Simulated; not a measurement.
# Ca2Bi: the cost of one run

Computed with an electronic-structure code (DFT PBE, scalar-relativistic, plane waves, PAW, unless a step's input says otherwise).

## 1. The structure to begin with

The structure is tetragonal, space group I4/mmm (No. 139). Conventional cell: a = 4.720 Å, b = 4.720 Å, c = 16.540 Å, α = 90.00°, β = 90.00°, γ = 90.00°. Around Ca (site symmetry mmm) lie 4 Bi at 3.31 Å and 8 Ca at 3.34 to 3.62 Å. Ca (site symmetry 4mm) is surrounded by 5 Bi at 3.21 to 3.37 Å and 4 Ca at 3.62 Å. Around Bi (site symmetry 4mm) lie 9 Ca at 3.21 to 3.37 Å.

Structure file:

```
CELL_PARAMETERS angstrom
-2.36000 2.36000 8.27000
2.36000 -2.36000 8.27000
2.36000 2.36000 -8.27000
ATOMIC_POSITIONS crystal
Ca 0.50000 0.00000 0.50000
Ca 0.00000 0.50000 0.50000
Ca 0.33400 0.33400 0.00000
Ca 0.66600 0.66600 0.00000
Bi 0.14000 0.14000 0.00000
Bi 0.86000 0.86000 0.00000
```

The structure comes from the Crystallography Open Database.

(A quick probe on a coarse mesh, which set the mesh and smearing, is not shown.)

## 3. Relaxing cell and atoms

The input, input.yaml:

```yaml
crystal:
  lattice:
    - [-2.3600001366, 2.3600001366, 8.2700004787]
    - [2.3600001366, -2.3600001366, 8.2700004787]
    - [2.3600001366, 2.3600001366, -8.2700004787]
  atoms:
    - { symbol: Ca, position: [0.5, 0.0, 0.5] }
    - { symbol: Ca, position: [0.0, 0.5, 0.5] }
    - { symbol: Ca, position: [0.334, 0.334, 0.0] }
    - { symbol: Ca, position: [0.666, 0.666, 0.0] }
    - { symbol: Bi, position: [0.14, 0.14, 0.0] }
    - { symbol: Bi, position: [0.86, 0.86, 0.0] }
basis:
  ecutwfc: 420
kpoints:
  mp_grid: { grid: [10, 10, 10] }
hamiltonian:
  xc: pbe
scf:
  occupations: { method: gaussian, width: 0.1 }
output:
  forces: true
  stress: true
  eigenvalues: true
  write_density: true
  write_potential: true
  elf: true
  volumetric_format: npy
relax:
  adjacent_minimum: "off"
  f_tol: 0.005
  max_steps: 80
  cell: { stress_tol: 0.05 }
```

Launch:

```sh
dft run input.yaml --threads 4 --pin off --max-ram 10240MiB --backend cpu --events-out ev --progress --plain --runs-dir out
```

What time and memory should one allow on 4 threads of Arm Neoverse V2, shared host?

About 56 s, with a peak of 0.97 GiB.
